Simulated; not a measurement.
# Sc3SbP2: a trial structure relaxed, part 3 of 3

The task: take a trial cell of Sc3SbP2 to zero force and stress.

DFT PBE, scalar-relativistic, plane waves, PAW.

### 4 Spin check on a coarse mesh

input.yaml reads:

```yaml
crystal:
  lattice:
    - [4.569204385, 0.0, 0.0]
    - [-2.2846021925, 3.9570470725, 0.0]
    - [0.0, 0.0, 8.8077976738]
  atoms:
    - { symbol: Sc, position: [0.3333333333, 0.6666666667, 0.0], spin: 1.0 }
    - { symbol: Sc, position: [0.0, 0.0, 0.2200220285], spin: 1.0 }
    - { symbol: Sc, position: [0.0, 0.0, 0.7799779715], spin: 1.0 }
    - { symbol: Sb, position: [0.6666666667, 0.3333333333, 0.0] }
    - { symbol: P, position: [0.6666666667, 0.3333333333, 0.5] }
    - { symbol: P, position: [0.0, 0.0, 0.5] }
basis:
  ecutwfc: 420
kpoints:
  mp_grid: { grid: [6, 6, 2] }
hamiltonian:
  xc: pbe
scf:
  occupations: { method: gaussian, width: 0.1 }
  lower_state_search: "off"
output:
  forces: true
  stress: true
  eigenvalues: true
  populations: true
magnetization:
  spin_polarized: true
```

On the command line:

```sh
$ dft run input.yaml --threads 1 --pin off --max-ram 2560MiB --backend cpu --events-out ev --progress --plain --runs-dir out
```

Log (excerpt; [...] marks lines left out):

```text
[...]
SCF converged after 17 iterations
Magnetization: 1.8653 μB (29.9326 up, 28.0674 down)
Absolute magnetization: 2.0980 μB (∫|ρ↑−ρ↓|, with the PAW one-centre terms)
Spin contamination: 0.0664 ħ² per cell (⟨S²⟩ above its minimum at these occupations)
[...]
        0.000000       0.000000      -0.005201
  P = ⅓ Tr σ = -0.0038 GPa (-0.038 kbar)
--- Band table (eV; the first three rows and the last of 28) ---
[...]
--- Löwdin populations: 6 sites ---
  site symbol       q [e]    m [muB]
     0     Sc     10.8795     0.7682
     1     Sc     10.3754     0.5109
     2     Sc     10.3754     0.5109
     3     Sb     15.4428    -0.0508
     4      P      5.2392    -0.0626
     5      P      5.2075    -0.0133
  spilling = 0.008280 (of n_electrons = 58.000000)
```

Wall time 25 s (1 thread of Intel Xeon at 2.70GHz, shared host); peak memory 0.47 GiB.

Site by site:

| atom | moment in the atom's sphere (μB) | Löwdin electrons |
| --- | --- | --- |
| Sc1 | 0.41 | 10.88 |
| Sc2 | 0.23 | 10.38 |
| Sc3 | 0.23 | 10.38 |
| Sb4 | -0.02 | 15.44 |
| P5 | -0.04 | 5.24 |
| P6 | 0.00 | 5.21 |

The Löwdin counts miss 0.48 of the 58 electrons, which the atomic orbitals do not span, so they are no charges.

The same cell is solved with trial moments on Sc. The largest site moment that stays is 0.41 μB and the cell's total 1.87 μB. The workflow keeps spin only above 0.25 μB on a site, so spin is kept from here on.

### 5 Full relaxation

The end of the coarse run is made exact in the group found at a tolerance of 0.06 Å and reduced to its primitive cell.

input.yaml reads:

```yaml
crystal:
  lattice:
    - [4.569204385, 0.0, 0.0]
    - [-2.2846021925, 3.9570470725, 0.0]
    - [0.0, 0.0, 8.8077976738]
  atoms:
    - { symbol: Sc, position: [0.3333333333, 0.6666666667, 0.0], spin: 0.45 }
    - { symbol: Sc, position: [0.0, 0.0, 0.2200220285], spin: 0.25 }
    - { symbol: Sc, position: [0.0, 0.0, 0.7799779715], spin: 0.25 }
    - { symbol: Sb, position: [0.6666666667, 0.3333333333, 0.0] }
    - { symbol: P, position: [0.6666666667, 0.3333333333, 0.5] }
    - { symbol: P, position: [0.0, 0.0, 0.5] }
basis:
  ecutwfc: 420
kpoints:
  mp_grid: { grid: [12, 12, 4] }
hamiltonian:
  xc: pbe
scf:
  occupations: { method: gaussian, width: 0.1 }
output:
  forces: true
  stress: true
  eigenvalues: true
  populations: true
  write_density: true
  write_potential: true
  elf: true
  volumetric_format: npy
magnetization:
  spin_polarized: true
relax:
  adjacent_minimum: "off"
  f_tol: 0.01
  max_steps: 80
  cell: { stress_tol: 0.05 }
```

On the command line:

```sh
$ dft run input.yaml --threads 1 --pin off --max-ram 2560MiB --backend cpu --events-out ev --progress --plain --runs-dir out
```

Log:

```text
Warning: RAYON_NUM_THREADS=1 ignored (pool sized by the plan → 1); use --threads N
[... 10 set-up lines as earlier in the session ...]
Crystal: 6 atoms, lattice volume = 159.250 Å³
Basis set: ecut = 420 eV, 3119 PW (Γ), exchange–correlation on 64×64×120 points (8 copies of the dense FFT grid, shifted against one another)
Bands: 36, of which v1, the nominal top of the filled ones, is band 29 counted from 1 (28 counted from 0)
[... 1 set-up line as earlier in the session ...]
Space group: P-6m2 (ITA 187), of the structure as read, at distance tolerance 5.4e-5 Å
Magnetic group: BNS 187.209 (UNI 1439), of the structure as read, at distance tolerance 5.4e-5 Å
k-points: 57 of 576 (time reversal used)
[... 7 set-up lines as earlier in the session ...]
Initial density: superposition of atomic densities (chi_scale 0.1, normalization cell, long waves kept (reshape's long-wave potential 0.56 eV rms))
Starting moments: Σ|m| = 0.95 μB on 3 of 6 sites
[... 2 set-up lines as earlier in the session ...]
SCF iter   1: F=—  HF=-14404.530751 eV  |F-HF|=—  |Δ(HF+E_count)|=         —  Δρ=3.38e-2 (↑3.38e-2 ↓3.29e-2)  dr2=5.17e1  dr2_m=1.94e-2  M=0.932 μB ∫|m|=0.973 μB  β_m=0.30  ethr=3.10e-3  ⟨swp⟩=7.1  Hψ=18603  notcnv=0
Mixer restart at iter 1: flushing history
preconditioner: auto → Kerker (q_TF=auto, 2.306 Å⁻¹)  [metal: Δε(μ)=0.001 eV  Ē_g=5.214 eV  σ=0.100 eV  W_gap=0.00  n_scr=36 (ndim 8)  ℏωp=14.4 eV  f_vac=0.002  D(μ)=10.05/eV (n_scr^D=110)]
spin=Collinear: Kerker preconditioning applied to the charge; magnetization (m = ρ↑ − ρ↓) channel mixes plain (no charge-response kernel on spin).
SCF iter   2: F=—  HF=-14404.942809 eV  |F-HF|=—  |Δ(HF+E_count)|=   4.12e-1  Δρ=2.08e-2 (↑2.08e-2 ↓1.97e-2)  dr2=2.37e1  dr2_m=1.43e-2  M=1.022 μB ∫|m|=1.068 μB  β_m=0.52  ethr=3.10e-3  ⟨swp⟩=3.2  Hψ=7545  notcnv=0  defer=94
SCF iter   3: F=—  HF=-14403.160842 eV  |F-HF|=—  |Δ(HF+E_count)|=    1.78e0  Δρ=8.97e-3 (↑8.97e-3 ↓7.35e-3)  dr2=2.98e0  dr2_m=5.86e-3  M=1.234 μB ∫|m|=1.297 μB  β_m=0.63  ethr=3.10e-3  ⟨swp⟩=4.1  Hψ=7853  notcnv=0  defer=95
SCF iter   4: F=—  HF=-14402.968910 eV  |F-HF|=—  |Δ(HF+E_count)|=   1.92e-1  Δρ=4.01e-3 (↑4.01e-3 ↓3.95e-3)  dr2=3.71e-1  dr2_m=1.24e-3  M=1.362 μB ∫|m|=1.473 μB  β_m=0.69  ethr=3.10e-3  ⟨swp⟩=4.3  Hψ=7280  notcnv=0  defer=96
SCF iter   5: F=—  HF=-14402.945372 eV  |F-HF|=—  |Δ(HF+E_count)|=   2.35e-2  Δρ=2.21e-3 (↑2.21e-3 ↓1.92e-3)  dr2=5.82e-2  dr2_m=6.42e-4  M=1.445 μB ∫|m|=1.597 μB  β_m=0.84  ethr=6.40e-4  ⟨swp⟩=2.8  Hψ=5843  notcnv=0  defer=96
SCF iter   6: F=—  HF=-14402.944182 eV  |F-HF|=—  |Δ(HF+E_count)|=         —  Δρ=1.64e-3 (↑1.64e-3 ↓8.77e-4)  dr2=2.43e-2  dr2_m=1.22e-3  M=1.619 μB ∫|m|=1.789 μB  β_m=0.84  ethr=1.00e-4  ⟨swp⟩=2.3  Hψ=6169  notcnv=0  defer=88
Mixer restart at iter 6: flushing history
SCF iter   7: F=—  HF=-14402.948715 eV  |F-HF|=—  |Δ(HF+E_count)|=   4.53e-3  Δρ=1.01e-3 (↑1.01e-3 ↓7.78e-4)  dr2=1.02e-2  dr2_m=7.36e-4  M=1.712 μB ∫|m|=1.889 μB  β_m=0.92  ethr=4.19e-5  ⟨swp⟩=2.0  Hψ=5535  notcnv=0  defer=98
SCF iter   8: F=—  HF=-14402.950800 eV  |F-HF|=—  |Δ(HF+E_count)|=   2.08e-3  Δρ=7.10e-4 (↑7.10e-4 ↓5.03e-4)  dr2=4.32e-3  dr2_m=2.86e-4  M=1.784 μB ∫|m|=1.977 μB  β_m=0.96  ethr=1.76e-5  ⟨swp⟩=2.2  Hψ=5705  notcnv=0  defer=95
SCF iter   9: F=—  HF=-14402.952475 eV  |F-HF|=—  |Δ(HF+E_count)|=   1.68e-3  Δρ=2.19e-4 (↑2.19e-4 ↓1.87e-4)  dr2=4.76e-4  dr2_m=7.56e-6  M=1.877 μB ∫|m|=2.094 μB  β_m=0.90  ethr=7.45e-6  ⟨swp⟩=2.5  Hψ=5769  notcnv=0  defer=100
SCF iter  10: F=—  HF=-14402.952601 eV  |F-HF|=—  |Δ(HF+E_count)|=   1.26e-4  Δρ=9.75e-5 (↑9.75e-5 ↓6.70e-5)  dr2=4.63e-5  dr2_m=5.19e-6  M=1.886 μB ∫|m|=2.110 μB  β_m=0.95  ethr=8.20e-7  ⟨swp⟩=3.0  Hψ=7016  notcnv=0  defer=103
SCF iter  11: F=—  HF=-14402.952458 eV  |F-HF|=—  |Δ(HF+E_count)|=   1.43e-4  Δρ=2.45e-5 (↑2.36e-5 ↓2.45e-5)  dr2=1.25e-5  dr2_m=1.33e-7  M=1.886 μB ∫|m|=2.110 μB  β_m=0.98  ethr=7.98e-8  ⟨swp⟩=3.1  Hψ=7416  notcnv=0  defer=104
SCF iter  12: F=—  HF=-14402.952459 eV  |F-HF|=—  |Δ(HF+E_count)|=   1.47e-6  Δρ=2.71e-5 (↑2.71e-5 ↓1.37e-5)  dr2=2.52e-6  dr2_m=4.69e-7  M=1.888 μB ∫|m|=2.113 μB  β_m=0.99  ethr=2.16e-8  ⟨swp⟩=2.4  Hψ=5785  notcnv=0  defer=104
SCF iter  13: F=—  HF=-14402.952461 eV  |F-HF|=—  |Δ(HF+E_count)|=   1.22e-6  Δρ=7.78e-6 (↑7.78e-6 ↓3.63e-6)  dr2=3.55e-7  dr2_m=2.15e-8  M=1.886 μB ∫|m|=2.111 μB  β_m=0.99  ethr=4.34e-9  ⟨swp⟩=2.2  Hψ=5330  notcnv=0  defer=104
SCF iter  14: F=—  HF=-14402.952461 eV  |F-HF|=—  |Δ(HF+E_count)|=   5.22e-8  Δρ=1.44e-6 (↑1.37e-6 ↓1.44e-6)  dr2=1.41e-8  dr2_m=5.08e-10  M=1.886 μB ∫|m|=2.110 μB  β_m=0.95  ethr=6.12e-10  ⟨swp⟩=2.7  Hψ=6108  notcnv=0  defer=104
iter 15 did not close the SCF: its close was put off until two iterations running show no level that it waits for move by more than its bar (scf_convergence_deferred on its scf_iter line)
SCF iter  15: F=-14402.952461 eV  HF=-14402.952461 eV  |F-HF|=1.72e-9  |Δ(HF+E_count)|=   8.56e-9  Δρ=6.10e-7 (↑6.10e-7 ↓5.63e-7)  dr2=4.72e-9  dr2_m=3.37e-11  M=1.886 μB ∫|m|=2.110 μB  β_m=0.97  ethr=2.44e-11  ⟨swp⟩=17.5  Hψ=34622  notcnv=0
iter 16 did not close the SCF: its close was put off until two iterations running show no level that it waits for move by more than its bar (scf_convergence_deferred on its scf_iter line)
SCF iter  16: F=-14402.952461 eV  HF=-14402.952461 eV  |F-HF|=2.55e-11  |Δ(HF+E_count)|=   1.11e-9  Δρ=1.53e-7 (↑1.53e-7 ↓1.49e-7)  dr2=2.05e-10  dr2_m=9.34e-12  M=1.886 μB ∫|m|=2.110 μB  β_m=0.99  ethr=8.14e-12  ⟨swp⟩=6.6  Hψ=21107  notcnv=0
SCF iter  17: F=-14402.952461 eV  HF=-14402.952461 eV  |F-HF|=7.28e-12  |Δ(HF+E_count)|=  8.73e-11  Δρ=4.95e-8 (↑4.95e-8 ↓4.84e-8)  dr2=2.40e-11  dr2_m=1.34e-12  M=1.886 μB ∫|m|=2.110 μB  ethr=1.00e-12  ⟨swp⟩=5.5  Hψ=18648  notcnv=0
SCF 1 converged in 17 iterations: F = -14402.952461 eV  dr2 = 2.40e-11
relax step   1: F+E_penalty+E_count = -14402.95246067 eV  Δ(F+E_penalty+E_count) = +0.000e0 eV  max|allowed force component| = 6.195e-2 eV/Å  Δτ_max = 0.0000 Å  P = -0.027 GPa  Ω = 159.250 Å³  (17 SCF iters, accepted)
[... 23 lines left out ...]
relax step   2: F+E_penalty+E_count = -14402.94942340 eV  Δ(F+E_penalty+E_count) = +3.037e-3 eV  max|allowed force component| = 1.038e-1 eV/Å  Δτ_max = 0.0345 Å  P = +0.384 GPa  Ω = 157.587 Å³  energy of the carried Pulay correction = +2.474e-4 eV  (12 SCF iters, dr2 threshold 2.40e-7 eV, rejected (line search))
[... 24 lines left out ...]
relax step   3: F+E_penalty+E_count = -14402.95338726 eV  Δ(F+E_penalty+E_count) = -9.266e-4 eV  max|allowed force component| = 7.129e-3 eV/Å  Δτ_max = 0.0112 Å  P = +0.063 GPa  Ω = 158.820 Å³  energy of the carried Pulay correction = +6.378e-5 eV  (16 SCF iters, accepted)
[... 11 lines left out ...]
relax step   4: F+E_penalty+E_count = -14402.95340427 eV  Δ(F+E_penalty+E_count) = -1.701e-5 eV  max|allowed force component| = 4.148e-3 eV/Å  Δτ_max = 0.0005 Å  P = +0.042 GPa  Ω = 158.873 Å³  energy of the carried Pulay correction = +5.585e-5 eV  (6 SCF iters, dr2 threshold 1.18e-8 eV, accepted)
[... 12 lines left out ...]
relax step   5: F+E_penalty+E_count = -14402.95335255 eV  Δ(F+E_penalty+E_count) = +5.172e-5 eV  max|allowed force component| = 4.119e-3 eV/Å  Δτ_max = 0.0000 Å  P = +0.042 GPa  Ω = 158.873 Å³  stress off target by 4.47e-2 GPa  SCF on the basis re-selected at this cell (its energy is not comparable with the rows above)  (6 SCF iters)
basis re-selected at this cell: Δ(F+E_penalty+E_count) = +5.172e-5 eV, ΔP = -0.000 GPa vs the last step (what re-selecting the basis moved, of the pressure what is left beyond the Pulay correction that the steps carried, after the strain that the cell walked since its last selection, with what the two solves' SCF thresholds leave and, on support functions, any second-order correction that the steps lacked; it is no measure of the basis error at this ecutwfc). This SCF's stress stands 4.47e-2 GPa from its target on what of the cell is left free (relax.cell.stress_tol is 5.00e-2 GPa) and its largest allowed force component is 4.12e-3 eV/Å (relax.f_tol is 1.00e-2 eV/Å): within both
SCF converged after 6 iterations
Magnetization: 1.8819 μB (29.9410 up, 28.0590 down)
Absolute magnetization: 2.1080 μB (∫|ρ↑−ρ↓|, with the PAW one-centre terms)
Spin contamination: 0.0666 ħ² per cell (⟨S²⟩ above its minimum at these occupations)
Per-site moments (μB) at R_I (Å): [(0.4179064546796088, 1.0887683044247947), (0.23373505404853603, 1.0185211868696398), (0.23373505404853617, 1.0185211868696402), (-0.020797708929756745, 1.0887683044247947), (-0.03532573257785366, 1.0887683044247944), (-0.002516724157517604, 1.0185211868696398)]
Free energy (F): -14402.953353 eV
Harris-Foulkes:  -14402.953353 eV  (|F-HF|=0.00e0)
Internal energy: -14402.930220 eV  (E = F + TS)
E sigma→0 (E₀):  -14402.941786 eV
Entropy (-TS):   -0.023132 eV (-3.855 meV/atom)
Fermi energy:    7.767977 eV
--- Per-component energies (eV) ---
  E_band       = -757.776683
  E_kinetic    = 1128.852406
  E_local      = -6099.474372  (includes V_loc(G=0)·N_el)
  E_nonlocal   = 684.154569
  E_hartree    = 2497.610544
  E_xc         = -572.183302
  E_vxc        = -602.470329  (∫ρ·V_xc dr)
  E_paw        = -8584.197558  (= ΣΔE_a)
  E_vpaw       = -864.060153  (= ΣTr[D̂ρ^β])
  E_aug_tail   = 0.000037  (compensation charges beyond the density's cutoff)
  E_ewald      = -3457.692544
  E_smearing   = -0.023132  (= −TS)
  E_closure    = 0.000000  (closes the sum)
  Σ components = -14402.953353   (vs F -14402.953353, Δ=0.00e0)
--- Forces (eV/Å), atoms counted from 1 ---
  atom   1  Sc    -0.00000000     0.00000000    -0.00000000
  atom   2  Sc     0.00000000     0.00000000    -0.00411891
  atom   3  Sc     0.00000000     0.00000000     0.00411891
  atom   4  Sb     0.00000000    -0.00000000     0.00000000
  atom   5  P     -0.00000000    -0.00000000     0.00000000
  atom   6  P      0.00000000     0.00000000    -0.00000000
  max |Σ_I F_I| component: 6.13e-16 eV/Å
--- Stress (GPa, compression-positive) ---
        0.044745       0.000000      -0.000000
        0.000000       0.044745      -0.000000
       -0.000000      -0.000000       0.035582
  P = ⅓ Tr σ = 0.0417 GPa (0.417 kbar)
--- Band table (eV; the first three rows and the last of 114) ---
  k-point 0 ↑: bands = ["-42.5419", "-42.5401", "-41.6773", "-21.4998", "-21.4998", "-21.3284", "-21.3284", "-21.3182", "-21.2116", "-21.2116", "-21.2023", "-21.2023", "-21.1022", "-21.0832", "-20.3777", "-20.2974", "-20.2974", "-4.2973", "-2.7107", "1.0279", "3.0184", "4.3191", "4.3191", "4.5807", "4.5807", "4.9107", "6.5404", "7.4329", "7.4329", "7.7919", "8.0135", "8.0135", "8.3230", "8.3230", "8.4035", "8.8242"]
[... 3 lines left out ...]
--- Relaxed structure (4 steps of the walk, 3 accepted, 1 SCFs on fresh bases) ---
  F+E_penalty+E_count = -14402.95335255 eV   max|allowed force component| = 4.119e-3 eV/Å   (the final SCF, on the basis selected at the relaxed cell)
  cell:  # Å, volume = 158.8730 Å³
    - [4.571641262871183, 0.0, 0.0]
    - [-2.2858206314355916, 3.959157470635617, 0.0]
    - [0.0, 0.0, 8.777589906492887]
  atoms:
    - { symbol: Sc, position: [0.3333333333333333, 0.6666666666666665, 0.0] }
    - { symbol: Sc, position: [2.004569350008669e-17, -8.635067969261894e-17, 0.21869929018070516] }
    - { symbol: Sc, position: [2.004569350008669e-17, -8.635067969261894e-17, 0.7813007098192949] }
    - { symbol: Sb, position: [0.6666666666666666, 0.3333333333333332, 0.0] }
    - { symbol: P, position: [0.6666666666666666, 0.3333333333333332, 0.5] }
    - { symbol: P, position: [2.004569350008669e-17, -8.635067969261894e-17, 0.5] }
--- Löwdin populations: 6 sites ---
  site symbol       q [e]    m [muB]
     0     Sc     10.8783     0.7850
     1     Sc     10.3800     0.5112
     2     Sc     10.3800     0.5112
     3     Sb     15.4358    -0.0501
     4      P      5.2312    -0.0632
     5      P      5.2111    -0.0131
  spilling = 0.008341 (of n_electrons = 58.000000)
```

It took 9 min on 1 thread of Intel Xeon at 2.70GHz, shared host; peak memory 0.8 GiB.

Step by step:

```csv
step,E - E(step 1) (eV/cell),largest force component (eV/Å),pressure (GPa),volume (Å³)
1,0.0000,0.0620,-0.03,159.25
2,0.0030,0.1038,0.38,157.59
3,-0.0009,0.0071,0.06,158.82
4,-0.0009,0.0041,0.04,158.87
5,-0.0009,0.0041,0.04,158.87
```

Step 1 is the start. Step 5 repeats the geometry before it on a plane-wave basis chosen anew for that cell, so its energy need not be comparable with the rows above. Step 2 was tried and not accepted.

|  | before | after | change |
| --- | --- | --- | --- |
| a (Å) | 4.569 | 4.572 | +0.1 % |
| b (Å) | 4.569 | 4.572 | +0.1 % |
| c (Å) | 8.808 | 8.778 | -0.3 % |
| volume (Å³/atom) | 26.54 | 26.48 | -0.2 % |
| shortest distance (Å) | 2.466 | 2.469 | +0.1 % |
| space group (0.01 Å) | P-6m2 | P-6m2 | same |

Forces and stress were held to the start's 12 operations: a distortion of lower symmetry was not tested.

Site by site:

| atom | moment in the atom's sphere (μB) | Löwdin electrons |
| --- | --- | --- |
| Sc1 | 0.42 | 10.88 |
| Sc2 | 0.23 | 10.38 |
| Sc3 | 0.23 | 10.38 |
| Sb4 | -0.02 | 15.44 |
| P5 | -0.04 | 5.23 |
| P6 | 0.00 | 5.21 |

The Löwdin counts miss 0.48 of the 58 electrons, which the atomic orbitals do not span, so they are no charges.

Density in a lattice plane of the grid's cell (edges 4.57 and 8.78 Å, at 1.000 of the third edge), which holds Sc and P.

Ten even steps from ' ' (0.03 e/Å³) to '@' (7.27 e/Å³):
```
                        
                        
==::                  ::
@@##..              ..##
@@**..              ..**
::..                  ..
                        
..                      
                        
                        
                        
..                      
                        
::..                  ..
@@**..              ..**
@@##..              ..##
==::                  ::
                        
                        
                        
```
Columns run along the first of these edges and rows up along the second, over one cell in 12 and 20 even steps from the bottom left corner. Atoms in the plane (fractional): Sc at (0.00, 0.22), Sc at (0.00, 0.78), P at (0.00, 0.50).

ELF in the same plane.

Values, 12 rows by 6 columns:
```
0.11 0.14 0.51 0.51 0.51 0.14
0.66 0.39 0.33 0.54 0.33 0.39
0.31 0.61 0.09 0.27 0.09 0.61
0.31 0.15 0.12 0.15 0.12 0.15
0.89 0.81 0.27 0.33 0.27 0.81
0.03 0.70 0.35 0.41 0.35 0.70
0.89 0.81 0.27 0.33 0.27 0.81
0.31 0.15 0.12 0.15 0.12 0.15
0.31 0.61 0.09 0.27 0.09 0.61
0.66 0.39 0.33 0.54 0.33 0.39
0.11 0.14 0.51 0.51 0.51 0.14
0.30 0.38 0.45 0.36 0.45 0.38
```
Columns run along the first of these edges and rows up along the second, over one cell in 6 and 12 even steps from the bottom left corner. Atoms in the plane (fractional): Sc at (0.00, 0.22), Sc at (0.00, 0.78), P at (0.00, 0.50).

Both are smooth fields of the valence electrons: close to the nuclei they are not physical.

Spin density (up less down) in a lattice plane of the grid's cell (edges 4.57 and 8.78 Å, at 1.000 of the third edge), which holds Sc and P.

Ten even steps from '0' (-0.01 e/Å³) to '9' (0.16 e/Å³):
```
000000000000
001111111110
212221112221
963211111236
762111111126
011000000011
000000000000
000000000000
000000000000
000000000000
000000000000
000000000000
000000000000
011000000011
762111111126
963211111236
212221112221
001111111110
000000000000
000000000000
```
Columns run along the first of these edges and rows up along the second, over one cell in 12 and 20 even steps from the bottom left corner. Atoms in the plane (fractional): Sc at (0.00, 0.22), Sc at (0.00, 0.78), P at (0.00, 0.50).

The highest ELF values outside the cores: 0.93 on the P–Sc line, 0.8 Å from P; 0.92 beside P, off the lines to its neighbours, 0.8 Å from P; 0.77 on the P–P line, 0.9 Å from P.

### 6 Results

What follows sums up all 3 parts. Changes of volume or cell count from the first structure of part 1.

| quantity | value |
| --- | --- |
| symmetry at the end (tolerance 0.05 Å) | space group P-6m2 (No. 187) |
| conventional cell | a = 4.572 Å, b = 4.572 Å, c = 8.778 Å, α = 90.00°, β = 90.00°, γ = 120.00° |
| volume | 26.48 Å³/atom |
| energy over the elements, black P | +0.05 eV/atom |
| gap on the mesh | none (metal) |
| total moment | 1.88 μB/cell |

**Reading.** The space group P-6m2 (No. 187) is kept, and the volume per atom grows by 5.6 % from the first guess. With a positive formation energy it can't be a ground state. No finished test with a distortion of lower symmetry is shown, so the end may be a saddle point. Spin-orbit coupling is left out, which matters for the bands of Sb. Other magnetic orders were not searched.
